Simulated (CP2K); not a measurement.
**GaBSiH6O (SMILES [OH][GaH][BH][SiH3]): PM6**

Aim: the energy change on altering one bond length of GaBSiH6O at PM6, from 2 runs. 

The results are computed with CP2K 2026.2.

2 further runs of the same task are left out: 2 set aside as unsound or not needed.

## Step 1: The system as given

GaBSiH6O: 10 atoms, total charge 0, spin state singlet. SMILES: `[OH][GaH][BH][SiH3]`. Geometry: a GFN2-xTB relaxation, a rough one for these elements and not checked as a minimum. This is one conformer, not always the lowest.

Bond lengths: O1–Ga2 1.727 Å, Ga2–B3 2.087 Å, B3–Si4 1.958 Å, O1–H5 0.952 Å, Ga2–H6 1.607 Å, B3–H7 1.171 Å, Si4–H8 1.473 Å, Si4–H9 1.478 Å, Si4–H10 1.473 Å. Some angles: O1–Ga2–B3 106.7°, Ga2–B3–Si4 117.2°, O1–Ga2–H6 113.6°, B3–Ga2–H6 139.7°, Ga2–O1–H5 155.7°, Ga2–B3–H7 120.2°, Si4–B3–H7 121.9°, B3–Si4–H8 110.6°, B3–Si4–H9 113.9°, B3–Si4–H10 115.8°.

## Step 2: Energy and forces at PM6

Contents of molecule.xyz:

```xyz
10

O     -1.825350     1.043800    -0.928810
Ga    -0.647620     1.592390     0.208450
B      1.044060     0.400180    -0.057440
Si     0.864050    -1.510430     0.330790
H     -2.668680     1.039270    -1.370910
H     -1.138450     2.843290     1.088990
H      1.998140     0.838770    -0.575150
H      0.069000    -2.178730    -0.713820
H      0.180400    -1.799060     1.608450
H      2.124440    -2.269480     0.409460
```

Contents of calc.inp:

```
&GLOBAL
  PROJECT_NAME calc
  RUN_TYPE ENERGY_FORCE
  PRINT_LEVEL MEDIUM
&END GLOBAL

&FORCE_EVAL
  METHOD QS
  &DFT
    &QS
      METHOD PM6
      EPS_DEFAULT 1.0E-10
      &SE
        &COULOMB
          CUTOFF [angstrom] 50
          RC_RANGE [angstrom] 0
        &END COULOMB
        &EXCHANGE
          CUTOFF [angstrom] 50
          RC_RANGE [angstrom] 0
        &END EXCHANGE
      &END SE
    &END QS
    &POISSON
      PERIODIC NONE
      POISSON_SOLVER ANALYTIC
    &END POISSON
    &SCF
      SCF_GUESS ATOMIC
      EPS_SCF 1.0E-06
      MAX_SCF 40
      &OT
        MINIMIZER DIIS
        PRECONDITIONER FULL_SINGLE_INVERSE
      &END OT
      &OUTER_SCF
        EPS_SCF 1.0E-06
        MAX_SCF 8
      &END OUTER_SCF
    &END SCF
    &PRINT
      &MOMENTS
        PERIODIC F
        REFERENCE COM
        MAX_MOMENT 1
      &END MOMENTS
      &MO_CUBES
        NLUMO 5
        NHOMO -1
        WRITE_CUBE F
      &END MO_CUBES
      &HIRSHFELD OFF
      &END HIRSHFELD
    &END PRINT
  &END DFT
  &SUBSYS
    &CELL
      ABC 20.8 21.1 19
      PERIODIC NONE
    &END CELL
    &TOPOLOGY
      COORD_FILE_NAME molecule.xyz
      COORD_FILE_FORMAT XYZ
      &CENTER_COORDINATES
      &END CENTER_COORDINATES
    &END TOPOLOGY
  &END SUBSYS
  &PRINT
    &FORCES ON
    &END FORCES
  &END PRINT
&END FORCE_EVAL
```

Started as:

```console
$ OMP_NUM_THREADS=1 cp2k.psmp -i calc.inp -o calc.out
```

The log of the run:

```text
CP2K| version string:                                       CP2K version 2026.2
[...]
 GLOBAL| Method name                                                        CP2K
[...]
 GLOBAL| Run type                                                   ENERGY_FORCE
[...]
                             - Atoms:                                         10
[...]
                             - Spherical basis functions:                     27
[...]
 Number of electrons:                                                         22
[...]
     1 OT DIIS     0.80E-01    0.0     0.30417919       -16.0652487909 -1.61E+01
[...]
    16 OT DIIS     0.80E-01    0.0     0.00000066       -20.5812356846 -1.05E-10
  *** SCF run converged in    16 steps ***
  Core-core repulsion energy [eV]:                            954.88873416694616
  Core Hamiltonian energy [eV]:                              -882.29818450225059
  Two-electron integral energy [eV]:                        -1265.26890824236784
  Electronic energy [eV]:                                   -1514.93263862343451
  Total energy [eV]:                                         -560.04390445648835
  Atomic reference energy [eV]:                               559.32015181792656
  Heat of formation [kcal/mol]:                               -16.69013366237545
[...]
 SE_DIPOLE| Moment [Debye]         -0.74504377      -0.51410864      -0.49915415
 SE_DIPOLE| Derivative [a.u.]       0.00000000       0.00000000       0.00000000
 *** WARNING in qs_scf_post_se.F:140 :: Printing of MO cube files not ***
 *** implemented for Semi-Empirical method.                           ***
 ENERGY| Total FORCE_EVAL ( QS ) energy [hartree]            -20.581235684646487
 FORCES| Atomic forces [hartree/bohr]
 FORCES|   Atom     x               y               z               |f|
 FORCES|      1 -3.97736729E-02 -1.57162545E-02 -3.55744886E-02   5.56281399E-02
 FORCES|      2  1.12491917E-01 -3.25573568E-02  2.52600161E-02   1.19801842E-01
 FORCES|      3 -1.05500494E-01  8.21585410E-02  9.71729017E-03   1.34070153E-01
 FORCES|      4 -9.48815214E-03 -2.58203329E-02  1.32362459E-02   3.05272473E-02
 FORCES|      5  2.28208543E-02  5.03054992E-03  1.64540795E-02   2.85803176E-02
 FORCES|      6  9.74834876E-03 -3.08667770E-02 -2.11218731E-02   3.86512839E-02
 FORCES|      7  7.61285799E-03  1.08329548E-02 -4.00362390E-03   1.38324806E-02
 FORCES|      8 -3.70276916E-03  2.19867187E-03 -8.51962922E-03   9.54613742E-03
 FORCES|      9 -2.24179845E-03  2.78089353E-03  5.54853897E-03   6.59888732E-03
 FORCES|     10  8.03290893E-03  1.95911016E-03 -9.96555856E-04   8.32819681E-03
 FORCES| Sum     4.85722573E-16 -1.04083409E-16  5.20417043E-16
 FORCES| Total atomic force                                       7.19439832E-16
[...]
```

It took 0.96 s on 1 thread of Arm Neoverse N1, shared host; peak memory 0.14 GiB.

## Step 3: The distorted shape at the same level

Contents of molecule.xyz:

```xyz
10

O     -1.776270     0.918717    -1.016859
Ga    -0.598540     1.467307     0.120401
B      1.093140     0.275097    -0.145489
Si     0.913130    -1.635513     0.242741
H     -2.619600     0.914187    -1.458959
H     -1.138450     2.843290     1.088990
H      2.047220     0.713687    -0.663199
H      0.118080    -2.303813    -0.801869
H      0.229480    -1.924143     1.520401
H      2.173520    -2.394563     0.321411
```

Contents of calc.inp:

```
&GLOBAL
 PROJECT_NAME calc
 RUN_TYPE ENERGY_FORCE
 PRINT_LEVEL MEDIUM
&END GLOBAL

&FORCE_EVAL
 METHOD QS
 &DFT
  &QS
   METHOD PM6
   EPS_DEFAULT 1.0E-10
   &SE
    &COULOMB
     CUTOFF [angstrom] 50
     RC_RANGE [angstrom] 0
    &END COULOMB
    &EXCHANGE
     CUTOFF [angstrom] 50
     RC_RANGE [angstrom] 0
    &END EXCHANGE
   &END SE
  &END QS
  &POISSON
   PERIODIC NONE
   POISSON_SOLVER ANALYTIC
  &END POISSON
  &SCF
   SCF_GUESS ATOMIC
   EPS_SCF 1.0E-06
   MAX_SCF 40
   &OT
    MINIMIZER DIIS
    PRECONDITIONER FULL_SINGLE_INVERSE
   &END OT
   &OUTER_SCF
    EPS_SCF 1.0E-06
    MAX_SCF 8
   &END OUTER_SCF
  &END SCF
  &PRINT
   &MOMENTS
    PERIODIC F
    REFERENCE COM
    MAX_MOMENT 1
   &END MOMENTS
   &MO_CUBES
    NLUMO 5
    NHOMO -1
    WRITE_CUBE F
   &END MO_CUBES
   &HIRSHFELD OFF
   &END HIRSHFELD
  &END PRINT
 &END DFT
 &SUBSYS
  &CELL
   ABC 20.8 21.2 19
   PERIODIC NONE
  &END CELL
  &TOPOLOGY
   COORD_FILE_NAME molecule.xyz
   COORD_FILE_FORMAT XYZ
   &CENTER_COORDINATES
   &END CENTER_COORDINATES
  &END TOPOLOGY
 &END SUBSYS
 &PRINT
  &FORCES ON
  &END FORCES
 &END PRINT
&END FORCE_EVAL
```

Started as:

```console
$ OMP_NUM_THREADS=1 cp2k.psmp -i calc.inp -o calc.out
```

The log of the run:

```text
CP2K| version string:                                       CP2K version 2026.2
[...]
 GLOBAL| Method name                                                        CP2K
[...]
 GLOBAL| Run type                                                   ENERGY_FORCE
[...]
                             - Atoms:                                         10
[...]
                             - Spherical basis functions:                     27
[...]
 Number of electrons:                                                         22
[...]
     1 OT DIIS     0.80E-01    0.0     0.30379535       -16.0945097467 -1.61E+01
[...]
    20 OT DIIS     0.80E-01    0.0     0.00000078       -20.5643178868 -4.18E-11
  *** SCF run converged in    20 steps ***
  Core-core repulsion energy [eV]:                            950.37750612345747
  Core Hamiltonian energy [eV]:                              -881.26575442576598
  Two-electron integral energy [eV]:                        -1257.39059892598493
  Electronic energy [eV]:                                   -1509.96105388875822
  Total energy [eV]:                                         -559.58354776530098
  Atomic reference energy [eV]:                               559.32015181792656
  Heat of formation [kcal/mol]:                                -6.07405532440264
[...]
 SE_DIPOLE| Moment [Debye]         -0.77336972      -0.50152315      -0.50905360
 SE_DIPOLE| Derivative [a.u.]       0.00000000       0.00000000       0.00000000
 *** WARNING in qs_scf_post_se.F:140 :: Printing of MO cube files not ***
 *** implemented for Semi-Empirical method.                           ***
 ENERGY| Total FORCE_EVAL ( QS ) energy [hartree]            -20.564317886815932
 FORCES| Atomic forces [hartree/bohr]
 FORCES|   Atom     x               y               z               |f|
 FORCES|      1 -3.95320261E-02 -1.53292330E-02 -3.50824118E-02   5.50321914E-02
 FORCES|      2  1.02968892E-01 -9.45466933E-03  4.14341554E-02   1.11394671E-01
 FORCES|      3 -1.05004497E-01  8.21804805E-02  9.89042784E-03   1.33706381E-01
 FORCES|      4 -9.81169538E-03 -2.60330980E-02  1.33768826E-02   3.08696056E-02
 FORCES|      5  2.25964195E-02  5.20314462E-03  1.64996672E-02   2.84589161E-02
 FORCES|      6  1.91405835E-02 -5.47338172E-02 -3.81140865E-02   6.93890212E-02
 FORCES|      7  7.46091910E-03  1.10962784E-02 -3.98544883E-03   1.39526525E-02
 FORCES|      8 -3.66234061E-03  2.22284796E-03 -8.52296342E-03   9.53911407E-03
 FORCES|      9 -2.21817506E-03  2.78522381E-03  5.53466919E-03   6.58105883E-03
 FORCES|     10  8.06191969E-03  2.06284214E-03 -1.03089170E-03   8.38526115E-03
 FORCES| Sum     7.63278329E-17 -6.59194921E-16 -1.80411242E-16
 FORCES| Total atomic force                                       6.87686046E-16
[...]
```

It took 0.99 s on 1 thread of Arm Neoverse N1, shared host; peak memory 0.14 GiB.

## Step 4: Results

At PM6:

| quantity | value |
| --- | --- |
| first shape: total energy | -20.58124 Eh |
| first shape: dipole moment | 1.03 D |
| first shape: heat of formation at this unrelaxed shape | -16.7 kcal/mol |
| first shape: largest force on an atom | 6.894 eV/Å |
| distorted shape: total energy | -20.56432 Eh |
| distorted shape: dipole moment | 1.05 D |
| distorted shape: heat of formation at this unrelaxed shape | -6.1 kcal/mol |
| distorted shape: largest force on an atom | 6.875 eV/Å |
| energy change with the Ga2–H6 bond stretched from 1.607 to 1.767 Å | 0.460 eV |

What this shows: With the Ga2–H6 bond stretched from 1.607 to 1.767 Å the energy rises by 0.46 eV (10.6 kcal/mol). The first shape isn't relaxed at this level, so the change isn't measured from a minimum. 
